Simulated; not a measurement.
# Mo: one candidate structure, part 2 of 2

Aim: relax Mo from this start, iodine type (Cmce, No. 64), and see where it ends.

DFT PBEsol, scalar-relativistic, plane waves, PAW. Earlier steps stand in the parts before.

### 4 Full relaxation

File input.yaml:

```yaml
crystal:
  lattice:
    - [-1.565082714, 1.565082714, 1.565082714]
    - [1.565082714, -1.565082714, 1.565082714]
    - [1.565082714, 1.565082714, -1.565082714]
  atoms:
    - { symbol: Mo, position: [0.0, 0.0, 0.0] }
basis:
  ecutwfc: 420
kpoints:
  mp_grid: { grid: [24, 24, 24] }
hamiltonian:
  xc: pbesol
scf:
  occupations: { method: gaussian, width: 0.1 }
output:
  forces: true
  stress: true
  eigenvalues: true
relax:
  adjacent_minimum: "off"
  f_tol: 0.01
  max_steps: 80
  cell: { stress_tol: 0.05 }
```

The program printed:

```text
Warning: RAYON_NUM_THREADS=1 ignored (pool sized by the plan → 1); use --threads N
Engine: dft, aarch64-unknown-linux-gnu
Pseudopotentials: kind: paw
Pseudopotential: Mo, paw, valence charge 14, recommended cutoff 420 eV (normal), Mo.paw
Functional definition: PBEsol
  exchange = pbesol_x
  correlation = pbesol_c
Crystal: 1 atoms, lattice volume = 15.335 Å³
Basis set: ecut = 420 eV, 321 PW (Γ), exchange–correlation on 40×40×40 points (8 copies of the dense FFT grid, shifted against one another)
Bands: 11, of which v1, the nominal top of the filled ones, is band 7 counted from 1 (6 counted from 0)
Symmetry: 48 space group operations
Space group: Im-3m (ITA 229), of the structure as read, at distance tolerance 2.5e-5 Å
k-points: 413 of 13824
Non-local potential: Mo, projectors of the file, l = 0: 3, l = 1: 2, l = 2: 2, l = 3: 1
PAW form: soft (Blöchl's): semilocal exchange-correlation on the pseudo side does not see the compensation charge
PAW frozen core: Mo, regenerated for the run's functional, and the local potential with it (the file was generated under x = pbe(κ = 0.804, μ = 0.2195149727645171), c = pbe(β = 0.06672455060314922))
PAW one-centre angular grid: Mo, 590 points (default); XC on 64 Gauss nodes
Initial density: superposition of atomic densities (neutral atoms: chi_scale 0, normalization atom), corrected by the library's trained network
Initial wavefunctions: pseudopotential atomic-orbital guess
Functional: x = pbesol(κ = 0.804, μ = 0.12345679012345678), c = pbesol(β = 0.046)
SCF iter   1: F=—  HF=-4897.472789 eV  |F-HF|=—  |Δ(HF+E_count)|=         —  Δρ=6.43e-3  dr2=4.26e-3  ethr=1.77e-3  ⟨swp⟩=5.0  Hψ=26631  notcnv=0
preconditioner: auto → none  [metal: Δε(μ)=0.011 eV  Ē_g=8.512 eV  σ=0.100 eV  W_gap=0.06  n_scr=0 (ndim 8)  ℏωp=23.2 eV  f_vac=0.000  D(μ)=0.68/eV (n_scr^D=0)]
SCF iter   2: F=—  HF=-4897.471364 eV  |F-HF|=—  |Δ(HF+E_count)|=   1.42e-3  Δρ=2.38e-3  dr2=2.37e-4  ethr=3.04e-5  ⟨swp⟩=2.3  Hψ=9788  notcnv=0
SCF iter   3: F=—  HF=-4897.471338 eV  |F-HF|=—  |Δ(HF+E_count)|=   2.62e-5  Δρ=9.41e-4  dr2=3.55e-5  ethr=1.69e-6  ⟨swp⟩=1.0  Hψ=4560  notcnv=0
SCF iter   4: F=—  HF=-4897.471337 eV  |F-HF|=—  |Δ(HF+E_count)|=   8.03e-7  Δρ=4.70e-5  dr2=1.13e-7  ethr=2.54e-7  ⟨swp⟩=1.1  Hψ=4693  notcnv=0
iter 5 did not close the SCF: its close was put off for the readings that it lacked (scf_convergence_deferred on its scf_iter line)
SCF iter   5: F=-4897.471337 eV  HF=-4897.471337 eV  |F-HF|=2.88e-9  |Δ(HF+E_count)|=   7.59e-8  Δρ=6.10e-6  dr2=4.54e-9  ethr=8.05e-10  ⟨swp⟩=2.1  Hψ=6662  notcnv=0
SCF iter   6: F=-4897.471337 eV  HF=-4897.471337 eV  |F-HF|=3.55e-11  |Δ(HF+E_count)|=   1.24e-9  Δρ=1.19e-6  dr2=1.04e-10  ethr=3.24e-11  ⟨swp⟩=2.2  Hψ=14144  notcnv=0
SCF 1 converged in 6 iterations: F = -4897.471337 eV  dr2 = 1.04e-10
relax step   1: F+E_penalty+E_count = -4897.47133746 eV  Δ(F+E_penalty+E_count) = +0.000e0 eV  max|allowed force component| = 0.000e0 eV/Å  Δτ_max = 0.0000 Å  P = -0.147 GPa  Ω = 15.335 Å³  (6 SCF iters, dr2 threshold 1.00e-7 eV, accepted)
Crystal: 1 atoms, lattice volume = 15.311 Å³
Initial density: handed on by an earlier stage of this run
Initial wavefunctions: those handed on with the density
iter 1 solved again at ethr=3.92e-9 eV; its pass at ethr=3.10e-3 eV (dr2=5.48e-7 eV) is discarded
SCF iter   1: F=—  HF=-4897.471332 eV  |F-HF|=—  |Δ(HF+E_count)|=         —  Δρ=8.78e-5  dr2=4.02e-7  ethr=3.92e-9  ⟨swp⟩=2.1  Hψ=31347  notcnv=0
preconditioner: auto → none  [metal: Δε(μ)=0.013 eV  Ē_g=8.512 eV  σ=0.100 eV  W_gap=0.07  n_scr=0 (ndim 8)  ℏωp=23.2 eV  f_vac=0.000  D(μ)=0.69/eV (n_scr^D=12)]
SCF iter   2: F=—  HF=-4897.471332 eV  |F-HF|=—  |Δ(HF+E_count)|=   1.30e-7  Δρ=4.36e-5  dr2=9.11e-8  ethr=2.87e-9  ⟨swp⟩=1.0  Hψ=4543  notcnv=0
SCF iter   3: F=-4897.471332 eV  HF=-4897.471332 eV  |F-HF|=2.32e-9  |Δ(HF+E_count)|=   5.99e-8  Δρ=4.53e-6  dr2=2.74e-9  ethr=3.87e-10  ⟨swp⟩=3.9  Hψ=13113  notcnv=0
SCF 2 converged in 3 iterations: F = -4897.471332 eV  dr2 = 2.74e-9
relax step   2: F+E_penalty+E_count = -4897.47133233 eV  Δ(F+E_penalty+E_count) = +5.126e-6 eV  max|allowed force component| = 0.000e0 eV/Å  Δτ_max = 0.0000 Å  P = +0.276 GPa  Ω = 15.311 Å³  energy of the carried Pulay correction = +4.098e-6 eV  (3 SCF iters, dr2 threshold 5.42e-8 eV, rejected (line search))
Crystal: 1 atoms, lattice volume = 15.327 Å³
iter 1 solved again at ethr=1.74e-9 eV; its pass at ethr=3.10e-3 eV (dr2=2.44e-7 eV) is discarded
SCF iter   1: F=—  HF=-4897.471343 eV  |F-HF|=—  |Δ(HF+E_count)|=         —  Δρ=5.78e-5  dr2=1.69e-7  ethr=1.74e-9  ⟨swp⟩=2.0  Hψ=31259  notcnv=0
preconditioner: auto → none  [metal: Δε(μ)=0.012 eV  Ē_g=8.504 eV  σ=0.100 eV  W_gap=0.07  n_scr=0 (ndim 8)  ℏωp=23.2 eV  f_vac=0.000  D(μ)=0.69/eV (n_scr^D=12)]
SCF iter   2: F=—  HF=-4897.471343 eV  |F-HF|=—  |Δ(HF+E_count)|=   4.26e-8  Δρ=2.81e-5  dr2=3.85e-8  ethr=1.21e-9  ⟨swp⟩=1.0  Hψ=4543  notcnv=0
SCF iter   3: F=—  HF=-4897.471343 eV  |F-HF|=—  |Δ(HF+E_count)|=   2.35e-8  Δρ=1.03e-6  dr2=4.01e-11  ethr=2.75e-10  ⟨swp⟩=1.0  Hψ=4543  notcnv=0
SCF iter   4: F=-4897.471343 eV  HF=-4897.471343 eV  |F-HF|=4.55e-12  |Δ(HF+E_count)|=  4.37e-11  Δρ=1.76e-7  dr2=4.57e-12  ethr=1.00e-12  ⟨swp⟩=5.2  Hψ=16364  notcnv=0
SCF 3 converged in 4 iterations: F = -4897.471343 eV  dr2 = 4.57e-12
relax step   3: F+E_penalty+E_count = -4897.47134261 eV  Δ(F+E_penalty+E_count) = -5.149e-6 eV  max|allowed force component| = 0.000e0 eV/Å  Δτ_max = 0.0000 Å  P = -0.001 GPa  Ω = 15.327 Å³  energy of the carried Pulay correction = +1.426e-6 eV  (4 SCF iters, accepted)
Initial wavefunctions: pseudopotential atomic-orbital guess (no wavefunctions were taken with the density)
iter 1 solved again at ethr=2.77e-8 eV; its pass at ethr=3.10e-3 eV (dr2=3.87e-6 eV) is discarded
SCF iter   1: F=—  HF=-4897.471341 eV  |F-HF|=—  |Δ(HF+E_count)|=         —  Δρ=8.48e-7  dr2=1.35e-11  ethr=2.77e-8  ⟨swp⟩=3.2  Hψ=40142  notcnv=0
eigensolver tolerance schedule: the retry pair's looser diagonalisation over-reported the residual by 286555.89 of it (diagonalisation noise at an unbounded share of the residual, at the tolerance the schedule requests for it); recorded, not acted on — ethr = c·dr2/N_el stays at c = 1.0e-1
SCF iter   2: F=—  HF=-4897.471341 eV  |F-HF|=—  |Δ(HF+E_count)|=   2.33e-7  Δρ=6.03e-7  dr2=9.50e-12  ethr=1.00e-12  ⟨swp⟩=4.6  Hψ=25939  notcnv=0
SCF iter   3: F=-4897.471341 eV  HF=-4897.471341 eV  |F-HF|=1.82e-12  |Δ(HF+E_count)|=  9.09e-13  Δρ=1.41e-7  dr2=8.77e-13  ethr=1.00e-12  ⟨swp⟩=4.0  Hψ=17694  notcnv=0
SCF 4 converged in 3 iterations: F = -4897.471341 eV  dr2 = 8.77e-13
relax step   4: F+E_penalty+E_count = -4897.47134108 eV  Δ(F+E_penalty+E_count) = +1.533e-6 eV  max|allowed force component| = 0.000e0 eV/Å  Δτ_max = 0.0000 Å  P = -0.000 GPa  Ω = 15.327 Å³  stress off target by 4.18e-4 GPa  SCF on the basis re-selected at this cell (its energy is not comparable with the rows above)  (3 SCF iters)
basis re-selected at this cell: Δ(F+E_penalty+E_count) = +1.533e-6 eV, ΔP = +0.000 GPa vs the last step (what re-selecting the basis moved, of the pressure what is left beyond the Pulay correction that the steps carried, after the strain that the cell walked since its last selection, with what the two solves' SCF thresholds leave and, on support functions, any second-order correction that the steps lacked; it is no measure of the basis error at this ecutwfc). This SCF's stress stands 4.18e-4 GPa from its target on what of the cell is left free (relax.cell.stress_tol is 5.00e-2 GPa) and its largest allowed force component is 0.00e0 eV/Å (relax.f_tol is 1.00e-2 eV/Å): within both
SCF converged after 3 iterations
Free energy (F): -4897.471341 eV
Harris-Foulkes:  -4897.471341 eV  (|F-HF|=1.82e-12)
Internal energy: -4897.467887 eV  (E = F + TS)
E sigma→0 (E₀):  -4897.469614 eV
Entropy (-TS):   -0.003454 eV (-3.454 meV/atom)
Fermi energy:    21.505859 eV
--- Per-component energies (eV) ---
  E_band       = -49.786986
  E_kinetic    = 441.617123
  E_local      = -770.790118  (includes V_loc(G=0)·N_el)
  E_nonlocal   = 144.551626
  E_hartree    = 254.450551
  E_xc         = -182.716952
  E_vxc        = -228.886718  (∫ρ·V_xc dr)
  E_paw        = -3143.834490  (= ΣΔE_a)
  E_vpaw       = -145.180066  (= ΣTr[D̂ρ^β])
  E_aug_tail   = 0.000041  (compensation charges beyond the density's cutoff)
  E_ewald      = -1640.954967
  E_core_change = 0.209299  (= ΣΔE_core)
  E_smearing   = -0.003454  (= −TS)
  E_closure    = -0.000000  (closes the sum)
  Σ components = -4897.471341   (vs F -4897.471341, Δ=0.00e0)
--- Forces (eV/Å), atoms counted from 1 ---
  atom   1  Mo    -0.00000000     0.00000000    -0.00000000
  max |Σ_I F_I| component: 2.26e-31 eV/Å
--- Stress (GPa, compression-positive) ---
       -0.000418      -0.000000       0.000000
       -0.000000      -0.000418      -0.000000
        0.000000       0.000000      -0.000418
  P = ⅓ Tr σ = -0.0004 GPa (-0.004 kbar)
--- Band table (eV; the first three rows and the last of 413) ---
  k-point 0: bands = ["-39.7438", "-12.9764", "-12.9764", "-12.9764", "14.1215", "20.0527", "20.0527", "20.0527", "23.1379", "23.1379", "36.1497"]
  k-point 1: bands = ["-39.7390", "-13.0039", "-12.9848", "-12.9766", "14.2009", "20.0072", "20.0460", "20.1273", "23.0677", "23.1389", "36.2110"]
  k-point 2: bands = ["-39.7249", "-13.0842", "-13.0095", "-12.9772", "14.4327", "19.8766", "20.0193", "20.3492", "22.8904", "23.1435", "36.3765"]
  k-point 412: bands = ["-39.2539", "-14.0065", "-14.0065", "-14.0065", "15.8417", "15.8417", "25.5755", "25.5755", "25.5755", "30.6182", "30.6182"]
--- Relaxed structure (3 steps of the walk, 2 accepted, 1 SCFs on fresh bases) ---
  F+E_penalty+E_count = -4897.47134108 eV   max|allowed force component| = 0.000e0 eV/Å   (the final SCF, on the basis selected at the relaxed cell)
  cell:  # Å, volume = 15.3265 Å³
    - [-1.5648082695631493, 1.5648082695631493, 1.5648082695631493]
    - [1.5648082695631493, -1.5648082695631493, 1.5648082695631493]
    - [1.5648082695631493, 1.5648082695631493, -1.5648082695631493]
  atoms:
    - { symbol: Mo, position: [0.0, 0.0, 0.0] }
```

It took 15 s on 1 thread of an Arm CPU, shared host; peak memory 0.36 GiB.

Relaxation path:

| step | E - E(step 1) (eV/cell) | largest force component (eV/Å) | pressure (GPa) | volume (Å³) |
| --- | --- | --- | --- | --- |
| 1 | 0.0000 | 0.0000 | -0.15 | 15.33 |
| 2 | 0.0000 | 0.0000 | 0.28 | 15.31 |
| 3 | 0.0000 | 0.0000 | 0.00 | 15.33 |
| 4 | 0.0000 | 0.0000 | 0.00 | 15.33 |

Step 1 is the start. Step 4 repeats the geometry before it on a plane-wave basis chosen anew for that cell, so its energy need not be comparable with the rows above.

Lengths and angles in the start's conventional setting:

|  | before | after | change |
| --- | --- | --- | --- |
| a (Å) | 3.130 | 3.130 | 0.0 % |
| b (Å) | 3.130 | 3.130 | 0.0 % |
| c (Å) | 3.130 | 3.130 | 0.0 % |
| volume (Å³/atom) | 15.33 | 15.33 | -0.1 % |
| shortest distance (Å) | 2.711 | 2.710 | 0.0 % |
| space group (0.01 Å) | Im-3m | Im-3m | same |

Forces and stress were held to the start's 48 operations: a distortion of lower symmetry was not tested.

### 5 Results

What follows sums up all 2 parts. Changes of volume or cell count from the first structure of part 1.

```
           quantity                                                                      value
cell (conventional)  a = 3.130 Å, b = 3.130 Å, c = 3.130 Å, α = 90.00°, β = 90.00°, γ = 90.00°
        space group                                                            Im-3m (No. 229)
             volume                                                              15.33 Å³/atom
    gap on the mesh                                                               none (metal)
```

**Reading.** The structure ended in another space group than at the start: Cmce to Im-3m.
